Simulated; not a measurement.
# InGaTe2: a trial structure relaxed

The task: take a trial cell of InGaTe2 to zero force and stress.

Method: DFT PBE, scalar-relativistic, plane waves, PAW.

## (1) Starting point

The structure is hexagonal, space group P-6m2 (No. 187). The conventional cell has a = 4.047 Å, b = 4.047 Å, c = 9.276 Å, α = 90.00°, β = 90.00°, γ = 120.00°. In (site symmetry -6m2) has 6 Te at 3.37 Å in its first shell of neighbours. Around Ga (site symmetry -6m2) lie 2 Te at 2.21 Å. Te (site symmetry 3m) is surrounded by 1 Ga at 2.21 Å.

Structure file:

```xyz
4
Lattice="4.0469 0.0000 0.0000 -2.0235 3.5047 0.0000 0.0000 0.0000 9.2757" Properties=species:S:1:pos:R:3 pbc="T T T"
In    0.0000    0.0000    4.6379
Ga    2.0235    1.1682    0.0000
Te    2.0235    1.1682    2.2134
Te    2.0235    1.1682    7.0623
```

Recipe of the guess: random cell by space group and Wyckoff sites (P-6m2, No. 187). The dimensions are guesses.

## (2) The guess as it stands, on a coarse mesh

Contents of input.yaml:

```yaml
crystal:
  lattice:
    - [4.04690562, 0.0, 0.0]
    - [-2.02345281, 3.50472307, 0.0]
    - [0.0, 0.0, 9.27570849]
  atoms:
    - { symbol: In, position: [0.0, 0.0, 0.5] }
    - { symbol: Ga, position: [0.66666667, 0.33333333, 0.0] }
    - { symbol: Te, position: [0.66666667, 0.33333333, 0.23862059] }
    - { symbol: Te, position: [0.66666667, 0.33333333, 0.76137941] }
basis:
  ecutwfc: 420
kpoints:
  mp_grid: { grid: [6, 6, 2] }
hamiltonian:
  xc: pbe
scf:
  occupations: { method: gaussian, width: 0.1 }
  lower_state_search: "off"
output:
  forces: true
  stress: true
  eigenvalues: true
```

Started as:

```console
$ dft run input.yaml --threads 1 --pin off --max-ram 2560MiB --backend cpu --events-out ev --progress --plain --runs-dir out
```

The program printed, shortened:

```text
Warning: RAYON_NUM_THREADS=1 ignored (pool sized by the plan → 1); use --threads N
[...]
Pseudopotentials: kind: paw
Pseudopotential: In, paw, valence charge 13, recommended cutoff 420 eV (normal), In.paw
Pseudopotential: Ga, paw, valence charge 13, recommended cutoff 420 eV (normal), Ga.paw
Pseudopotential: Te, paw, valence charge 16, recommended cutoff 420 eV (normal), Te.paw
Functional definition: PBE
[...]
Crystal: 4 atoms, lattice volume = 131.560 Å³
Basis set: ecut = 420 eV, 2575 PW (Γ), exchange–correlation on 60×60×128 points (8 copies of the dense FFT grid, shifted against one another)
Bands: 35, of which v1, the nominal top of the filled ones, is band 29 counted from 1 (28 counted from 0)
Symmetry: 12 space group operations
Space group: P-6m2 (ITA 187), of the structure as read, at distance tolerance 5.1e-5 Å
k-points: 14 of 72 (time reversal used)
[...]
SCF iter   1: F=—  HF=-23338.923767 eV  |F-HF|=—  |Δ(HF+E_count)|=         —  Δρ=3.14e-3  dr2=2.59e-2  ethr=1.77e-3  ⟨swp⟩=6.4  Hψ=2151  notcnv=0
[...]
SCF iter   8: F=-23338.920760 eV  HF=-23338.920760 eV  |F-HF|=3.12e-8  |Δ(HF+E_count)|=   1.35e-7  Δρ=6.43e-6  dr2=6.55e-8  ethr=1.72e-10  ⟨swp⟩=9.1  Hψ=2563  notcnv=0
[...]
SCF converged after 8 iterations
Free energy (F): -23338.920760 eV
[...]
E sigma→0 (E₀):  -23338.912265 eV
Entropy (-TS):   -0.016990 eV (-4.248 meV/atom)
Fermi energy:    7.117168 eV
[...]
--- Forces (eV/Å), atoms counted from 1 ---
  atom   1  In     0.00000000     0.00000000     0.00000000
  atom   2  Ga    -0.00000000     0.00000000     0.00000000
  atom   3  Te     0.00000000     0.00000000     3.77928359
  atom   4  Te     0.00000000     0.00000000    -3.77928359
[...]
--- Stress (GPa, compression-positive) ---
        3.240270       0.000000       0.000000
        0.000000       3.240270       0.000000
        0.000000       0.000000      21.134591
  P = ⅓ Tr σ = 9.2050 GPa (92.050 kbar)
--- Band table (eV; the first three rows and the last of 14) ---
[...]
```

Wall time 4.8 s (1 thread of Arm Neoverse V2, shared host); peak memory 0.37 GiB.

From the probe: pressure 9.2 GPa, largest force 3.78 eV/Å, gap on this mesh none (metal). A cheap, loose relaxation comes first.

## (3) A loose first relaxation

input.yaml: that of step 2 with these lines changed.

```diff
@@ -23 +23,6 @@
   eigenvalues: true
+relax:
+  adjacent_minimum: "off"
+  f_tol: 0.04
+  max_steps: 70
+  cell: { stress_tol: 0.4 }
```

Started as:

```console
$ dft run input.yaml --threads 1 --pin off --max-ram 2560MiB --backend cpu --events-out ev --progress --plain --runs-dir out
```

The program printed:

```text
Warning: RAYON_NUM_THREADS=1 ignored (pool sized by the plan → 1); use --threads N
Engine: dft, aarch64-unknown-linux-gnu
[... 5 set-up lines as earlier in the session ...]
  parameter kappa = 0.804
  parameter beta = 0.06672455060314922
  exchange = pbe_x(kappa = kappa, mu = beta*pi^2/3)
  correlation = pbe_c(beta = beta)
Crystal: 4 atoms, lattice volume = 131.560 Å³
Basis set: ecut = 420 eV, 2575 PW (Γ), exchange–correlation on 60×60×128 points (8 copies of the dense FFT grid, shifted against one another)
Bands: 35, of which v1, the nominal top of the filled ones, is band 29 counted from 1 (28 counted from 0)
[... 2 set-up lines as earlier in the session ...]
k-points: 14 of 72 (time reversal used)
Non-local potential: In, projectors of the file, l = 0: 2, l = 1: 2, l = 2: 2, l = 3: 2
Non-local potential: Ga, projectors of the file, l = 0: 2, l = 1: 2, l = 2: 3, l = 3: 1
Non-local potential: Te, projectors of the file, l = 0: 2, l = 1: 2, l = 2: 2, l = 3: 2
PAW form: soft (Blöchl's): semilocal exchange-correlation on the pseudo side does not see the compensation charge
PAW one-centre angular grid: In, 590 points (default); XC on 64 Gauss nodes
PAW one-centre angular grid: Ga, 590 points (default); XC on 64 Gauss nodes
PAW one-centre angular grid: Te, 590 points (default); XC on 64 Gauss nodes
Initial density: superposition of atomic densities (neutral atoms: chi_scale 0, normalization atom), corrected by the library's trained network
Initial wavefunctions: pseudopotential atomic-orbital guess
Functional: x = pbe(κ = 0.804, μ = 0.2195149727645171), c = pbe(β = 0.06672455060314922)
SCF iter   1: F=—  HF=-23338.923767 eV  |F-HF|=—  |Δ(HF+E_count)|=         —  Δρ=3.14e-3  dr2=2.59e-2  ethr=1.77e-3  ⟨swp⟩=6.4  Hψ=2151  notcnv=0
preconditioner: auto → LDOS  [metal: Δε(μ)=0.074 eV  Ē_g=13.303 eV  σ=0.100 eV  W_gap=0.38  n_scr=36 (ndim 8)  ℏωp=20.0 eV  f_vac=0.016  D(μ)=3.26/eV (n_scr^D=24)  β→1.0]
SCF iter   2: F=—  HF=-23338.921818 eV  |F-HF|=—  |Δ(HF+E_count)|=   1.95e-3  Δρ=1.71e-3  dr2=8.52e-3  ethr=4.47e-5  ⟨swp⟩=2.0  Hψ=1051  notcnv=0  defer=11
SCF iter   3: F=—  HF=-23338.920949 eV  |F-HF|=—  |Δ(HF+E_count)|=   8.69e-4  Δρ=7.31e-4  dr2=8.43e-4  ethr=1.47e-5  ⟨swp⟩=2.0  Hψ=875  notcnv=0  defer=11
SCF iter   4: F=—  HF=-23338.920758 eV  |F-HF|=—  |Δ(HF+E_count)|=   1.91e-4  Δρ=2.42e-4  dr2=2.71e-4  ethr=1.45e-6  ⟨swp⟩=2.0  Hψ=877  notcnv=0  defer=11
SCF iter   5: F=—  HF=-23338.920798 eV  |F-HF|=—  |Δ(HF+E_count)|=   3.98e-5  Δρ=2.35e-4  dr2=2.56e-4  ethr=4.67e-7  ⟨swp⟩=2.1  Hψ=685  notcnv=0  defer=11
SCF iter   6: F=—  HF=-23338.920753 eV  |F-HF|=—  |Δ(HF+E_count)|=   4.45e-5  Δρ=6.09e-5  dr2=4.04e-5  ethr=4.41e-7  ⟨swp⟩=2.0  Hψ=674  notcnv=0  defer=11
SCF iter   7: F=—  HF=-23338.920760 eV  |F-HF|=—  |Δ(HF+E_count)|=   6.41e-6  Δρ=2.23e-5  dr2=1.38e-6  ethr=6.97e-8  ⟨swp⟩=2.0  Hψ=516  notcnv=0  defer=11
SCF iter   8: F=-23338.920760 eV  HF=-23338.920760 eV  |F-HF|=3.11e-8  |Δ(HF+E_count)|=   1.35e-7  Δρ=6.43e-6  dr2=6.55e-8  ethr=1.72e-10  ⟨swp⟩=9.1  Hψ=2558  notcnv=0
SCF 1 converged in 8 iterations: F = -23338.920760 eV  dr2 = 6.55e-8
relax step   1: F+E_penalty+E_count = -23338.92076004 eV  Δ(F+E_penalty+E_count) = +0.000e0 eV  max|allowed force component| = 3.779e0 eV/Å  Δτ_max = 0.0000 Å  P = +9.205 GPa  Ω = 131.560 Å³  (8 SCF iters, dr2 threshold 1.00e-7 eV, accepted)
Crystal: 4 atoms, lattice volume = 148.389 Å³
Basis set: ecut = 420 eV, 2917 PW (Γ), exchange–correlation on 60×60×128 points (8 copies of the dense FFT grid, shifted against one another)
Initial density: handed on by an earlier stage of this run
Initial wavefunctions: those handed on with the density
iter 1 solved again at ethr=3.65e-4 eV; its pass at ethr=3.10e-3 eV (dr2=2.12e-1 eV) is discarded
SCF iter   1: F=—  HF=-23339.954875 eV  |F-HF|=—  |Δ(HF+E_count)|=         —  Δρ=7.27e-3  dr2=2.12e-1  ethr=3.65e-4  ⟨swp⟩=1.1  Hψ=2878  notcnv=0
preconditioner: auto → LDOS  [metal: Δε(μ)=0.078 eV  Ē_g=12.777 eV  σ=0.100 eV  W_gap=0.38  n_scr=36 (ndim 8)  ℏωp=18.8 eV  f_vac=0.067  D(μ)=3.46/eV (n_scr^D=24)  β→1.0]
SCF iter   2: F=—  HF=-23339.927464 eV  |F-HF|=—  |Δ(HF+E_count)|=   2.74e-2  Δρ=2.45e-3  dr2=1.24e-2  ethr=3.65e-4  ⟨swp⟩=2.2  Hψ=697  notcnv=0
SCF iter   3: F=—  HF=-23339.928876 eV  |F-HF|=—  |Δ(HF+E_count)|=   1.41e-3  Δρ=2.49e-3  dr2=8.97e-3  ethr=2.14e-5  ⟨swp⟩=3.0  Hψ=1017  notcnv=0
SCF iter   4: F=—  HF=-23339.924647 eV  |F-HF|=—  |Δ(HF+E_count)|=   4.23e-3  Δρ=5.33e-4  dr2=1.81e-3  ethr=1.55e-5  ⟨swp⟩=2.0  Hψ=895  notcnv=0
SCF iter   5: F=—  HF=-23339.924341 eV  |F-HF|=—  |Δ(HF+E_count)|=   3.06e-4  Δρ=2.93e-4  dr2=1.90e-4  ethr=3.12e-6  ⟨swp⟩=2.1  Hψ=741  notcnv=0
SCF iter   6: F=—  HF=-23339.924335 eV  |F-HF|=—  |Δ(HF+E_count)|=   6.19e-6  Δρ=1.21e-4  dr2=7.83e-5  ethr=3.28e-7  ⟨swp⟩=2.0  Hψ=902  notcnv=0
SCF iter   7: F=—  HF=-23339.924333 eV  |F-HF|=—  |Δ(HF+E_count)|=   2.25e-6  Δρ=3.02e-5  dr2=2.82e-6  ethr=1.35e-7  ⟨swp⟩=2.4  Hψ=696  notcnv=0
SCF iter   8: F=—  HF=-23339.924334 eV  |F-HF|=—  |Δ(HF+E_count)|=   8.61e-7  Δρ=1.29e-5  dr2=5.03e-7  ethr=4.86e-9  ⟨swp⟩=2.4  Hψ=813  notcnv=0
SCF iter   9: F=-23339.924334 eV  HF=-23339.924334 eV  |F-HF|=2.09e-8  |Δ(HF+E_count)|=   2.19e-7  Δρ=3.83e-6  dr2=3.89e-8  ethr=6.90e-10  ⟨swp⟩=7.5  Hψ=2224  notcnv=0
SCF 2 converged in 9 iterations: F = -23339.924334 eV  dr2 = 3.89e-8
relax step   2: F+E_penalty+E_count = -23339.92433374 eV  Δ(F+E_penalty+E_count) = -1.004e0 eV  max|allowed force component| = 5.767e-1 eV/Å  Δτ_max = 0.1549 Å  P = +1.426 GPa  Ω = 148.389 Å³  energy of the carried Pulay correction = -2.937e-3 eV  (9 SCF iters, dr2 threshold 4.00e-7 eV, accepted)
Crystal: 4 atoms, lattice volume = 158.318 Å³
Basis set: ecut = 420 eV, 3085 PW (Γ), exchange–correlation on 60×60×128 points (8 copies of the dense FFT grid, shifted against one another)
iter 1 solved again at ethr=7.57e-5 eV; its pass at ethr=3.10e-3 eV (dr2=4.39e-2 eV) is discarded
SCF iter   1: F=—  HF=-23340.160538 eV  |F-HF|=—  |Δ(HF+E_count)|=         —  Δρ=3.76e-3  dr2=4.38e-2  ethr=7.57e-5  ⟨swp⟩=1.1  Hψ=3205  notcnv=0
preconditioner: auto → LDOS  [metal: Δε(μ)=0.018 eV  Ē_g=12.694 eV  σ=0.100 eV  W_gap=0.10  n_scr=36 (ndim 8)  ℏωp=18.2 eV  f_vac=0.111  D(μ)=5.34/eV (n_scr^D=36)  β→1.0]
SCF iter   2: F=—  HF=-23340.155402 eV  |F-HF|=—  |Δ(HF+E_count)|=   5.14e-3  Δρ=1.44e-3  dr2=5.10e-3  ethr=7.55e-5  ⟨swp⟩=1.3  Hψ=494  notcnv=0
SCF iter   3: F=—  HF=-23340.155249 eV  |F-HF|=—  |Δ(HF+E_count)|=   1.53e-4  Δρ=5.05e-4  dr2=8.06e-4  ethr=8.79e-6  ⟨swp⟩=2.3  Hψ=701  notcnv=0
SCF iter   4: F=—  HF=-23340.155138 eV  |F-HF|=—  |Δ(HF+E_count)|=   1.12e-4  Δρ=3.90e-4  dr2=3.05e-4  ethr=1.39e-6  ⟨swp⟩=2.1  Hψ=758  notcnv=0
SCF iter   5: F=—  HF=-23340.155076 eV  |F-HF|=—  |Δ(HF+E_count)|=   6.18e-5  Δρ=1.29e-4  dr2=7.67e-5  ethr=5.26e-7  ⟨swp⟩=2.7  Hψ=995  notcnv=0
SCF iter   6: F=—  HF=-23340.155071 eV  |F-HF|=—  |Δ(HF+E_count)|=   4.64e-6  Δρ=8.35e-5  dr2=3.67e-5  ethr=1.32e-7  ⟨swp⟩=2.0  Hψ=725  notcnv=0
SCF iter   7: F=—  HF=-23340.155062 eV  |F-HF|=—  |Δ(HF+E_count)|=   9.89e-6  Δρ=3.25e-5  dr2=5.93e-6  ethr=6.33e-8  ⟨swp⟩=2.2  Hψ=755  notcnv=0
SCF iter   8: F=—  HF=-23340.155061 eV  |F-HF|=—  |Δ(HF+E_count)|=   4.49e-7  Δρ=1.48e-5  dr2=5.29e-7  ethr=1.02e-8  ⟨swp⟩=2.4  Hψ=670  notcnv=0
SCF iter   9: F=-23340.155061 eV  HF=-23340.155061 eV  |F-HF|=5.52e-8  |Δ(HF+E_count)|=   1.18e-7  Δρ=7.26e-6  dr2=1.73e-7  ethr=6.90e-10  ⟨swp⟩=7.1  Hψ=2416  notcnv=0
SCF 3 converged in 9 iterations: F = -23340.155061 eV  dr2 = 1.73e-7
relax step   3: F+E_penalty+E_count = -23340.15506114 eV  Δ(F+E_penalty+E_count) = -2.307e-1 eV  max|allowed force component| = 6.633e-1 eV/Å  Δτ_max = 0.1003 Å  P = +0.279 GPa  Ω = 158.318 Å³  energy of the carried Pulay correction = -4.511e-3 eV  (9 SCF iters, dr2 threshold 4.00e-7 eV, accepted)
[... 12 lines left out ...]
relax step   4: F+E_penalty+E_count = -23340.44631873 eV  Δ(F+E_penalty+E_count) = -2.913e-1 eV  max|allowed force component| = 1.016e0 eV/Å  Δτ_max = 0.1712 Å  P = +0.492 GPa  Ω = 157.996 Å³  energy of the carried Pulay correction = -4.462e-3 eV  (7 SCF iters, dr2 threshold 4.00e-7 eV, accepted)
[... 13 lines left out ...]
relax step   5: F+E_penalty+E_count = -23340.49695328 eV  Δ(F+E_penalty+E_count) = -5.063e-2 eV  max|allowed force component| = 1.571e-1 eV/Å  Δτ_max = 0.1941 Å  P = +1.743 GPa  Ω = 154.220 Å³  energy of the carried Pulay correction = -3.875e-3 eV  (8 SCF iters, dr2 threshold 4.00e-7 eV, accepted)
[... 12 lines left out ...]
relax step   6: F+E_penalty+E_count = -23340.48937306 eV  Δ(F+E_penalty+E_count) = +7.580e-3 eV  max|allowed force component| = 6.962e-2 eV/Å  Δτ_max = 0.0353 Å  P = -2.089 GPa  Ω = 173.414 Å³  energy of the carried Pulay correction = -6.711e-3 eV  (7 SCF iters, dr2 threshold 4.00e-7 eV, rejected (line search))
[... 14 lines left out ...]
relax step   7: F+E_penalty+E_count = -23340.59218051 eV  Δ(F+E_penalty+E_count) = -9.523e-2 eV  max|allowed force component| = 1.059e-1 eV/Å  Δτ_max = 0.0365 Å  P = +0.138 GPa  Ω = 158.398 Å³  energy of the carried Pulay correction = -4.524e-3 eV  (9 SCF iters, accepted)
[... 11 lines left out ...]
relax step   8: F+E_penalty+E_count = -23340.63202881 eV  Δ(F+E_penalty+E_count) = -3.985e-2 eV  max|allowed force component| = 7.383e-3 eV/Å  Δτ_max = 0.0041 Å  P = -0.158 GPa  Ω = 154.326 Å³  energy of the carried Pulay correction = -3.891e-3 eV  (6 SCF iters, dr2 threshold 4.00e-7 eV, accepted)
Basis set: ecut = 420 eV, 3011 PW (Γ), exchange–correlation on 60×60×120 points (8 copies of the dense FFT grid, shifted against one another)
Initial wavefunctions: pseudopotential atomic-orbital guess (no wavefunctions were taken with the density)
iter 1 solved again at ethr=6.85e-7 eV; its pass at ethr=3.10e-3 eV (dr2=3.97e-4 eV) is discarded
SCF iter   1: F=—  HF=-23340.599425 eV  |F-HF|=—  |Δ(HF+E_count)|=         —  Δρ=9.63e-4  dr2=2.56e-4  ethr=6.85e-7  ⟨swp⟩=3.0  Hψ=3289  notcnv=0
preconditioner: auto → LDOS  [insulator: Δε(μ)=0.128 eV  Ē_g=12.803 eV  σ=0.100 eV  W_gap=0.58  n_scr=36 (ndim 8)  ℏωp=18.4 eV  f_vac=0.149  D(μ)=1.96/eV (n_scr^D=4)  ε∞_Penn≈3.1  β→1.0]
SCF iter   2: F=—  HF=-23340.638697 eV  |F-HF|=—  |Δ(HF+E_count)|=   3.93e-2  Δρ=2.04e-4  dr2=2.82e-4  ethr=4.42e-7  ⟨swp⟩=2.2  Hψ=774  notcnv=0
SCF iter   3: F=—  HF=-23340.638161 eV  |F-HF|=—  |Δ(HF+E_count)|=   5.36e-4  Δρ=1.15e-4  dr2=4.70e-5  ethr=4.42e-7  ⟨swp⟩=2.1  Hψ=694  notcnv=0
SCF iter   4: F=—  HF=-23340.638539 eV  |F-HF|=—  |Δ(HF+E_count)|=   3.77e-4  Δρ=6.52e-5  dr2=1.02e-5  ethr=8.10e-8  ⟨swp⟩=2.0  Hψ=714  notcnv=0
SCF iter   5: F=—  HF=-23340.638628 eV  |F-HF|=—  |Δ(HF+E_count)|=   8.93e-5  Δρ=1.41e-5  dr2=2.95e-7  ethr=1.77e-8  ⟨swp⟩=2.0  Hψ=754  notcnv=0
SCF iter   6: F=—  HF=-23340.638633 eV  |F-HF|=—  |Δ(HF+E_count)|=   5.29e-6  Δρ=5.83e-6  dr2=7.03e-8  ethr=5.09e-10  ⟨swp⟩=2.0  Hψ=898  notcnv=0
SCF iter   7: F=—  HF=-23340.638634 eV  |F-HF|=—  |Δ(HF+E_count)|=   1.29e-7  Δρ=1.44e-6  dr2=1.95e-8  ethr=1.21e-10  ⟨swp⟩=2.0  Hψ=897  notcnv=0
SCF iter   8: F=-23340.638634 eV  HF=-23340.638634 eV  |F-HF|=3.09e-10  |Δ(HF+E_count)|=   1.56e-8  Δρ=3.60e-7  dr2=6.42e-10  ethr=4.41e-12  ⟨swp⟩=3.6  Hψ=1788  notcnv=0
SCF 9 converged in 8 iterations: F = -23340.638634 eV  dr2 = 6.42e-10
relax step   9: F+E_penalty+E_count = -23340.63863364 eV  Δ(F+E_penalty+E_count) = -6.605e-3 eV  max|allowed force component| = 7.677e-3 eV/Å  Δτ_max = 0.0000 Å  P = -0.081 GPa  Ω = 154.326 Å³  stress off target by 1.10e-1 GPa  SCF on the basis re-selected at this cell (its energy is not comparable with the rows above)  (8 SCF iters)
basis re-selected at this cell: Δ(F+E_penalty+E_count) = -6.605e-3 eV, ΔP = +0.077 GPa vs the last step (what re-selecting the basis moved, of the pressure what is left beyond the Pulay correction that the steps carried, after the strain that the cell walked since its last selection, with what the two solves' SCF thresholds leave and, on support functions, any second-order correction that the steps lacked; it is no measure of the basis error at this ecutwfc). The dense FFT grid was sized anew with the basis: this SCF ran on 30×30×60 points, the steps before it on 30×30×64, so part of this shift can come from that change (see relax.cell in the input reference). This SCF's stress stands 1.10e-1 GPa from its target on what of the cell is left free (relax.cell.stress_tol is 4.00e-1 GPa) and its largest allowed force component is 7.68e-3 eV/Å (relax.f_tol is 4.00e-2 eV/Å): within both
SCF converged after 8 iterations
Free energy (F): -23340.638634 eV
Harris-Foulkes:  -23340.638634 eV  (|F-HF|=3.09e-10)
Internal energy: -23340.629054 eV  (E = F + TS)
E sigma→0 (E₀):  -23340.633844 eV
Entropy (-TS):   -0.009579 eV (-2.395 meV/atom)
Fermi energy:    5.688790 eV
--- Per-component energies (eV) ---
  E_band       = -791.551513
  E_kinetic    = 713.515080
  E_local      = -7066.629565  (includes V_loc(G=0)·N_el)
  E_nonlocal   = 167.508322
  E_hartree    = 3609.880888
  E_xc         = -531.142639
  E_vxc        = -362.305356  (∫ρ·V_xc dr)
  E_paw        = -15461.774601  (= ΣΔE_a)
  E_vpaw       = -1463.402641  (= ΣTr[D̂ρ^β])
  E_aug_tail   = -0.000424  (compensation charges beyond the density's cutoff)
  E_ewald      = -4771.986116
  E_smearing   = -0.009579  (= −TS)
  E_closure    = 0.000000  (closes the sum)
  Σ components = -23340.638634   (vs F -23340.638634, Δ=0.00e0)
--- Forces (eV/Å), atoms counted from 1 ---
  atom   1  In    -0.00000000     0.00000000     0.00000000
  atom   2  Ga     0.00000000     0.00000000     0.00000000
  atom   3  Te     0.00000000    -0.00000000    -0.00767719
  atom   4  Te     0.00000000    -0.00000000     0.00767719
  max |Σ_I F_I| component: 4.39e-17 eV/Å
--- Stress (GPa, compression-positive) ---
       -0.110207       0.000000       0.000000
        0.000000      -0.110207       0.000000
        0.000000       0.000000      -0.021455
  P = ⅓ Tr σ = -0.0806 GPa (-0.806 kbar)
--- Band table (eV; the first three rows and the last of 14) ---
  k-point 0: bands = ["-31.1575", "-31.1466", "-31.1079", "-31.1079", "-31.1052", "-31.1052", "-30.9887", "-30.9887", "-30.9885", "-30.9885", "-9.6162", "-9.6092", "-9.6092", "-9.5462", "-9.5462", "-8.9692", "-8.9692", "-8.9449", "-8.9449", "-8.9371", "-6.1712", "-5.2813", "-1.3186", "2.4958", "3.0538", "4.2068", "4.2068", "5.1368", "5.1368", "6.0998", "8.3890", "8.3890", "8.5146", "9.4337", "9.4337"]
  k-point 1: bands = ["-31.1571", "-31.1469", "-31.1079", "-31.1079", "-31.1052", "-31.1052", "-30.9887", "-30.9887", "-30.9885", "-30.9885", "-9.6148", "-9.6092", "-9.6092", "-9.5462", "-9.5462", "-8.9692", "-8.9692", "-8.9449", "-8.9449", "-8.9371", "-6.1307", "-5.3920", "-0.2217", "0.0894", "4.3206", "4.3206", "4.8186", "4.9298", "4.9298", "6.3948", "8.6831", "8.9514", "8.9514", "9.1262", "9.1262"]
  k-point 2: bands = ["-31.1574", "-31.1465", "-31.1079", "-31.1079", "-31.1052", "-31.1052", "-30.9887", "-30.9885", "-30.9885", "-30.9883", "-9.6154", "-9.6093", "-9.6079", "-9.5468", "-9.5464", "-8.9775", "-8.9620", "-8.9581", "-8.9464", "-8.9318", "-6.0370", "-5.1762", "-1.1797", "1.8944", "3.1417", "3.9384", "3.9590", "4.2964", "5.0111", "6.1332", "7.7557", "8.2182", "9.0567", "9.3107", "9.8920"]
  k-point 13: bands = ["-31.1566", "-31.1465", "-31.1081", "-31.1080", "-31.1053", "-31.1053", "-30.9882", "-30.9882", "-30.9880", "-30.9879", "-9.6125", "-9.6065", "-9.6064", "-9.5480", "-9.5480", "-8.9937", "-8.9914", "-8.9580", "-8.9482", "-8.9178", "-5.4175", "-4.8774", "0.0475", "0.4796", "1.5186", "2.1625", "2.6744", "3.3665", "6.2584", "6.5561", "6.9154", "7.3588", "8.2677", "9.5843", "10.9124"]
--- Relaxed structure (8 steps of the walk, 7 accepted, 1 SCFs on fresh bases) ---
  F+E_penalty+E_count = -23340.63863364 eV   max|allowed force component| = 7.677e-3 eV/Å   (the final SCF, on the basis selected at the relaxed cell)
  cell:  # Å, volume = 154.3255 Å³
    - [4.479779507251904, -1.2259674045581352e-33, 0.0]
    - [-2.239889753625952, 3.8796028566330842, 0.0]
    - [0.0, 0.0, 8.879608273167113]
  atoms:
    - { symbol: In, position: [-4.625929283057828e-17, 9.251858400679536e-18, 0.5] }
    - { symbol: Ga, position: [0.6666666666666666, 0.3333333333333333, 3.740357899015447e-19] }
    - { symbol: Te, position: [0.6666666666666666, 0.3333333333333333, 0.3020228739519047] }
    - { symbol: Te, position: [0.6666666666666666, 0.3333333333333333, 0.6979771260480953] }
```

Wall time 53 s (1 thread of Arm Neoverse V2, shared host); peak memory 0.41 GiB.

Relaxation path:

| step | energy from step 1 (eV/cell) | largest force component (eV/Å) | pressure (GPa) | volume (Å³) |
| --- | --- | --- | --- | --- |
| 1 | 0.0000 | 3.7793 | 9.21 | 131.56 |
| 2 | -1.0036 | 0.5767 | 1.43 | 148.39 |
| 3 | -1.2343 | 0.6633 | 0.28 | 158.32 |
| 4 | -1.5256 | 1.0165 | 0.49 | 158.00 |
| 5 | -1.5762 | 0.1571 | 1.74 | 154.22 |
| 6 | -1.5686 | 0.0696 | -2.09 | 173.41 |
| 7 | -1.6714 | 0.1059 | 0.14 | 158.40 |
| 8 | -1.7113 | 0.0074 | -0.16 | 154.33 |
| 9 | -1.7179 | 0.0077 | -0.08 | 154.33 |

Step 1 is the start. Step 9 repeats the geometry before it on a plane-wave basis chosen anew for that cell, so its energy need not be comparable with the rows above. Step 6 was tried and not accepted.

|  | before | after | change |
| --- | --- | --- | --- |
| a (Å) | 4.047 | 4.480 | +10.7 % |
| b (Å) | 4.047 | 4.480 | +10.7 % |
| c (Å) | 9.276 | 8.880 | -4.3 % |
| volume (Å³/atom) | 32.89 | 38.58 | +17.3 % |
| shortest distance (Å) | 2.213 | 2.682 | +21.2 % |
| space group (0.01 Å) | P-6m2 | P-6m2 | same |

The run keeps the 12 symmetry operations of the start, so it could not have lowered the symmetry.

[end of part 1 of 2]
